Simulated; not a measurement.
BrNa, an active-space calculation

With the Python package of the program (0.2.0).

Typed at the interpreter:
```pycon
>>> import warnings
>>> import dft as az
>>> GEOMETRY = """
... Na    1.13390   -0.42800    0.56560
... Br   -1.10450    0.36780   -0.56160
... """
>>> warnings.simplefilter("ignore", az.DeckWarning)
>>> system = az.Crystal.molecule()
>>> for line in GEOMETRY.strip().splitlines():
...     symbol, *xyz = line.split()
...     system = system.atom(symbol, [float(v) for v in xyz])
...
>>> calc = (
...     system.calculation()
...     .basis(gaussian="def2-SVP")
...     .correlation(active_electrons=4, active_orbitals=4)
... )
>>> for method in ["sc_nevpt2"]:
...     r = (calc if method is None else calc.correlation(method)).run(threads=1, pin="off").report
...     space = r["configurations"]
...     state = space["states"][0]
...     print(method or "casscf", f"total {r['free_energy_ev'] / 27.211386246:.6f} Ha, active-space state {state['energy']['hartree']:.6f} Ha, mean field {r['reference_energy_ev'] / 27.211386246:.6f} Ha")
...     print("  determinants", state["n_determinants"], " natural occupations", [round(n, 3) for n in space["natural_occupations"]])
...
sc_nevpt2 total -2734.212957 Ha, active-space state -2734.000216 Ha, mean field -2733.977015 Ha
  determinants 20  natural occupations [1.987, 1.987, 0.013, 0.013]
>>> print("effectively unpaired electrons, sum of min(n, 2 - n):", round(sum(min(n, 2 - n) for n in space["natural_occupations"]), 3))
effectively unpaired electrons, sum of min(n, 2 - n): 0.052
```

Caveats:
- Total energies depend on the basis set; only differences at equal settings carry meaning.
- The geometry is a force-field or estimated start, not a minimum of this method, and the basis set is short of its limit. The active space starts as a window about the frontier orbitals and is then optimised, not chosen by chemistry.
- Timing: 5.4 s on 1 thread of Arm Neoverse V1 (shared host), peak memory 0.16 GiB.
